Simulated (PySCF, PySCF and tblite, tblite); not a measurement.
# C3H6FO2S−: a path driven as pyramidal inversion, and NMR exchange, part 2 of 2

PySCF and tblite. Atoms count from 0.

## (8) Shieldings, saddle of leg 1: PBE/pcSseg-1 in tetrahydrofuran

Job settings and geometry (Å):

```
{"job": {"kind": "nmr", "xc": "PBE", "basis": "pcSseg-1", "solvent": "tetrahydrofuran", "pop": false}, "charge": -1, "multiplicity": 1}
C      1.992832    -0.380919     0.174449
C      0.702737     0.137419     0.668578
F      0.749836     0.976948     1.777702
S     -0.780657    -0.463049     0.265283
C     -1.712794     0.714283    -0.785596
O     -1.702355    -0.563927     1.421837
O     -0.610178    -1.613442    -0.661277
H      1.779478    -1.104934    -0.625292
H      2.673451     0.397582    -0.242131
H      2.584364    -0.915554     0.954474
H     -1.145264     0.881761    -1.711731
H     -2.699966     0.279981    -1.009281
H     -1.831484     1.653852    -0.227014
```

The program printed:

```text
coarse grid: 11864 points
cycle   1  E = -765.3753398497  dE =  1.237e+00  |g| = 1.345e+00  |ddm| = 3.546e+00
cycle   2  E = -764.1428097814  dE =  1.233e+00  |g| = 2.847e+00  |ddm| = 4.539e+00
cycle   3  E = -765.6511466596  dE = -1.508e+00  |g| = 4.569e-01  |ddm| = 3.810e+00
cycle   4  E = -765.6983742301  dE = -4.723e-02  |g| = 1.390e-01  |ddm| = 6.985e-01
cycle   5  E = -765.7018835606  dE = -3.509e-03  |g| = 6.617e-02  |ddm| = 2.108e-01
cycle   6  E = -765.7028969525  dE = -1.013e-03  |g| = 1.580e-02  |ddm| = 9.727e-02
cycle   7  E = -765.7029437601  dE = -4.681e-05  |g| = 7.470e-03  |ddm| = 2.177e-02
cycle   8  E = -765.7029546156  dE = -1.086e-05  |g| = 2.133e-03  |ddm| = 7.820e-03
cycle   9  E = -765.7029553535  dE = -7.379e-07  |g| = 8.037e-04  |ddm| = 2.579e-03
final grid: 111624 points
cycle  10  E = -765.7984084433  dE =  4.268e-06  |g| = 1.995e-02  |ddm| = 3.221e-02
cycle  11  E = -765.7980857191  dE =  3.227e-04  |g| = 4.409e-02  |ddm| = 6.110e-02
cycle  12  E = -765.7984864954  dE = -4.008e-04  |g| = 4.847e-03  |ddm| = 4.576e-02
cycle  13  E = -765.7984911025  dE = -4.607e-06  |g| = 5.317e-04  |ddm| = 4.382e-03
cycle  14  E = -765.7984911537  dE = -5.128e-08  |g| = 2.010e-04  |ddm| = 5.986e-04
cycle  15  E = -765.7984911602  dE = -6.501e-09  |g| = 5.333e-05  |ddm| = 2.105e-04
cycle  16  E = -765.7984911608  dE = -5.184e-10  |g| = 1.860e-05  |ddm| = 5.663e-05
converged SCF energy = -765.7984911608

GIAO shielding tensors (ppm)
atom      isotropic    diamagn.    paramagn.     s11        s22        s33       span
  0 C      163.240     247.714     -84.474    146.991    161.414    181.313     34.322
  1 C       76.356     259.572    -183.216      6.448     62.975    159.644    153.196
  2 F      434.137     476.313     -42.176    368.391    385.895    548.126    179.735
  3 S      191.823    1049.726    -857.902     38.028    258.683    278.759    240.731
  4 C      126.578     255.684    -129.106     90.848    111.252    177.633     86.784
  5 O       96.556     403.174    -306.618     34.959     74.909    179.800    144.841
  6 O      134.221     405.656    -271.434    102.019    119.282    181.363     79.344
  7 H       28.375      30.778      -2.403     23.633     29.577     31.916      8.283
  8 H       28.795      29.034      -0.239     23.510     27.310     35.564     12.054
  9 H       28.536      27.911       0.625     22.969     27.272     35.366     12.397
 10 H       29.282      31.535      -2.252     27.235     27.601     33.010      5.775
 11 H       28.146      29.468      -1.323     24.759     26.493     33.184      8.425
 12 H       28.519      31.056      -2.537     26.736     26.952     31.869      5.133
```

Wall time 12 s (1 thread of Arm Neoverse V1, shared host); peak memory 0.7 GiB.

In short: HOMO -2.45 eV, LUMO 1.55 eV.

## (9) Shieldings, end: PBE/pcSseg-1 in tetrahydrofuran

Job settings and geometry (Å):

```
{"job": {"kind": "nmr", "xc": "PBE", "basis": "pcSseg-1", "solvent": "tetrahydrofuran", "pop": false}, "charge": -1, "multiplicity": 1}
C      1.772193    -0.297034    -0.143409
C      0.663040    -0.340990     0.863842
F      0.590194     0.919862     1.511916
S     -0.872421    -0.636966     0.163002
C     -1.345337     0.720054    -0.970830
O     -1.938960    -0.578500     1.180212
O     -0.779067    -1.831406    -0.706296
H      1.696805    -1.185573    -0.787528
H      1.774156     0.610086    -0.799717
H      2.761903    -0.322945     0.349987
H     -0.634460     0.766015    -1.808696
H     -2.360628     0.510396    -1.335329
H     -1.326165     1.653159    -0.390677
```

The program printed:

```text
coarse grid: 11864 points
cycle   1  E = -765.3870291055  dE =  1.160e+00  |g| = 1.344e+00  |ddm| = 3.490e+00
cycle   2  E = -764.1904085076  dE =  1.197e+00  |g| = 2.836e+00  |ddm| = 4.107e+00
cycle   3  E = -765.6706056853  dE = -1.480e+00  |g| = 4.205e-01  |ddm| = 3.385e+00
cycle   4  E = -765.7110914044  dE = -4.049e-02  |g| = 1.285e-01  |ddm| = 5.901e-01
cycle   5  E = -765.7143404407  dE = -3.249e-03  |g| = 4.975e-02  |ddm| = 1.561e-01
cycle   6  E = -765.7148885777  dE = -5.481e-04  |g| = 1.477e-02  |ddm| = 7.718e-02
cycle   7  E = -765.7149271462  dE = -3.857e-05  |g| = 7.212e-03  |ddm| = 2.065e-02
cycle   8  E = -765.7149370629  dE = -9.917e-06  |g| = 1.758e-03  |ddm| = 6.877e-03
final grid: 111624 points
cycle   9  E = -765.8111289157  dE =  1.905e-05  |g| = 2.267e-02  |ddm| = 3.867e-02
cycle  10  E = -765.8107411860  dE =  3.877e-04  |g| = 4.955e-02  |ddm| = 6.282e-02
cycle  11  E = -765.8112279145  dE = -4.867e-04  |g| = 5.410e-03  |ddm| = 4.595e-02
cycle  12  E = -765.8112335836  dE = -5.669e-06  |g| = 6.942e-04  |ddm| = 4.650e-03
cycle  13  E = -765.8112336193  dE = -3.566e-08  |g| = 5.556e-04  |ddm| = 9.551e-04
cycle  14  E = -765.8112336753  dE = -5.597e-08  |g| = 6.564e-05  |ddm| = 4.738e-04
cycle  15  E = -765.8112336758  dE = -5.323e-10  |g| = 3.900e-05  |ddm| = 8.670e-05
cycle  16  E = -765.8112336761  dE = -2.592e-10  |g| = 3.755e-06  |ddm| = 3.087e-05
converged SCF energy = -765.8112336761

GIAO shielding tensors (ppm)
atom      isotropic    diamagn.    paramagn.     s11        s22        s33       span
  0 C      155.795     250.020     -94.225    140.054    147.163    180.169     40.115
  1 C       57.245     256.500    -199.255    -10.525     62.016    120.245    130.771
  2 F      397.929     478.247     -80.318    316.397    408.314    469.077    152.680
  3 S      162.193    1051.437    -889.244     14.394    207.980    264.204    249.811
  4 C      150.856     256.290    -105.434    126.637    141.698    184.233     57.596
  5 O      114.438     402.663    -288.225     73.594    105.652    164.067     90.474
  6 O      143.152     403.268    -260.116     87.898    131.263    210.293    122.394
  7 H       29.192      30.988      -1.796     24.623     29.270     33.682      9.058
  8 H       29.378      30.918      -1.540     25.437     28.511     34.186      8.749
  9 H       29.128      29.020       0.108     24.803     27.314     35.266     10.463
 10 H       28.932      31.628      -2.695     24.684     28.395     33.719      9.035
 11 H       29.167      29.368      -0.201     26.659     27.678     33.165      6.506
 12 H       28.939      31.598      -2.659     25.089     28.142     33.587      8.498
```

It took 13 s on 1 thread of Arm Neoverse V1, shared host; peak memory 0.65 GiB.

This run: HOMO -2.91 eV, LUMO 1.47 eV.

## (10) The path in numbers

Job settings and geometry (Å):

```
{"job": {"smiles": "C[C-](F)S(C)(=O)=O", "charge": -1, "mult": 1, "motion": "inversion", "what": "anion", "atoms": [1], "drives": [{"terms": [["t", [3, 0, 2, 1], 0.3333333333333333], ["t", [0, 2, 3, 1], 0.3333333333333333], ["t", [2, 3, 0, 1], 0.3333333333333333]], "neg": true, "n": 8}], "study": "path", "level": {"kind": "nmr", "xc": "PBE", "basis": "pcSseg-1", "solvent": "tetrahydrofuran"}, "fields": [100, 250, 900], "first": 5, "seed": 174, "refine": {"xc": "PBE0", "basis": "def2-SVP"}, "kind": "path"}, "charge": -1, "multiplicity": 1}
C      1.999527    -0.499539     0.139208
C      0.931287     0.428797    -0.418763
F      0.715181     1.467611     0.577182
S     -0.610272    -0.490680    -0.274423
C     -1.864700     0.777477    -0.771103
O     -1.059821    -0.969631     1.038754
O     -0.671970    -1.504825    -1.328619
H      1.976629    -1.404556    -0.465413
H      2.986164    -0.037326     0.053368
H      1.832409    -0.772912     1.187663
H     -1.565840     1.143774    -1.743703
H     -2.834767     0.299056    -0.804827
H     -1.838214     1.563239    -0.028465
```

The program printed:

```text
stationary points (kcal/mol above the start)
  n  kind          group   xTB      DFT    lowest mode
  0  minimum      C1       0.00     0.00      52.1
  1  saddle       C1      13.35     7.05    -435.0
  2  minimum      C1      -1.49    -1.29      70.4

GFN2-xTB energies: T/K, barrier G, reaction G (kcal/mol), k forward, k back (1/s)
 150.00    13.52    -1.31   6.17e-08   7.72e-10
 200.00    13.59    -1.28    0.00583   0.000235
 250.00    13.68    -1.25       5.76      0.469
 298.15    13.77    -1.22        500       64.1
 350.00    13.89    -1.19   1.56e+04   2.83e+03
 400.00    14.01    -1.16   1.85e+05   4.31e+04
 500.00    14.29    -1.10    5.9e+06   1.95e+06

PBE0-D3(BJ)/def2-SVP energies: T/K, barrier G, reaction G (kcal/mol), k forward, k back (1/s)
 150.00     4.51    -1.59    8.3e+05      4e+03
 200.00     4.58    -1.56   4.09e+07   8.05e+05
 250.00     4.67    -1.53   4.34e+08   1.99e+07
 298.15     4.76    -1.50   2.02e+09    1.6e+08
 350.00     4.87    -1.47    6.6e+09   7.96e+08
 400.00     5.00    -1.44   1.55e+10   2.53e+09
 500.00     5.28    -1.38   5.13e+10   1.27e+10

PBE/pcSseg-1 + D3(BJ), IEF-PCM tetrahydrofuran energies: T/K, barrier G, reaction G (kcal/mol), k forward, k back (1/s)
 150.00     7.23    -1.10       92.8       2.29
 200.00     7.30    -1.07   4.45e+04   2.98e+03
 250.00     7.38    -1.04   1.85e+06   2.26e+05
 298.15     7.47    -1.01   2.07e+07   3.74e+06
 350.00     7.59    -0.98   1.34e+08   3.25e+07
 400.00     7.71    -0.95   5.11e+08   1.54e+08
 500.00     7.99    -0.90   3.34e+09   1.36e+09
```

Barriers by level (kcal/mol; entropies in cal/(mol K)). Zero-point and thermal terms come from xTB in every row. ΔG‡ leaves symmetry out; the rate counts one path; effective ΔG‡, where given, is the barrier that would give that rate by Eyring's equation alone:

| level | ΔE‡ | with zero-point | ΔH‡ | ΔS‡ | ΔG‡ (298 K) | ΔE of reaction | k at 298 K (1/s) | effective ΔG‡ |
| --- | --- | --- | --- | --- | --- | --- | --- | --- |
| GFN2-xTB | 13.35 | 13.41 | 13.01 | -2.6 | 13.77 | -1.49 | 5e+02 | 13.77 |
| PBE0-D3(BJ)/def2-SVP | 4.34 | 4.40 | 4.00 | -2.6 | 4.76 | -1.78 | 2e+09 | 4.76 |
| PBE/pcSseg-1 + D3(BJ), IEF-PCM tetrahydrofuran | 7.05 | 7.11 | 6.71 | -2.6 | 7.47 | -1.29 | 2.1e+07 | 7.47 |

Sites that the driver pairs across this motion, and where their lines would merge (no couplings; faster rotations or exchange between molecules can average them sooner):

| nucleus | sites: shielding (ppm) | proton frequency (MHz) | spread (Hz) | coalescence (K) | lines at 298 K |
| --- | --- | --- | --- | --- | --- |
| ¹⁹F | F2: 384.1; F2 (end): 397.9 | 900 | 11740 | not given | – |
| ¹³C | C4: 131.8; C4 (end): 150.9 | 900 | 4306 | not given | – |
| ¹⁷O | O5: 138.4; O5 (end): 114.4 | 900 | 2928 | not given | – |
| ¹³C | C1: 48.8; C1 (end): 57.2 | 900 | 1917 | not given | – |
| ¹⁷O | O6: 156.9; O6 (end): 143.2 | 900 | 1673 | not given | – |
| ¹³C | C0: 160.9; C0 (end): 155.8 | 900 | 1160 | not given | – |
| ¹H | H10, H11, H12: 28.63; H10, H11, H12 (end): 29.01 | 900 | 345 | not given | – |
| ¹H | H7, H8, H9: 29.17; H7, H8, H9 (end): 29.23 | 900 | 60 | not given | – |

A dash: the driver gave no coalescence for this row (it judged the minor form too scarce).

Rows that set an atom against itself at the end compare its shielding in the two forms.

Lines of quadrupolar nuclei are broad, so their coalescence could hardly be seen.

## (11) Results

What follows sums up all 2 parts.

```
                                                quantity                             value
barrier (PBE/pcSseg-1 + D3(BJ), IEF-PCM tetrahydrofuran)  ΔE‡ 7.0, ΔG‡(298 K) 7.5 kcal/mol
                                      barrier (GFN2-xTB)                 ΔE‡ 13.3 kcal/mol
                                           rate at 298 K                       2.1e+07 s⁻¹
                                         end of the path      -1.3 kcal/mol from the start
                 stages that failed or stayed incomplete                                 1
```

The barrier is 7.0 kcal/mol at the DFT level (xTB: 13.3); with thermal terms and the count of paths the DFT value gives a rate of 2.1e+07 s⁻¹ at 298 K. An error of 1.4 kcal/mol changes that rate tenfold.
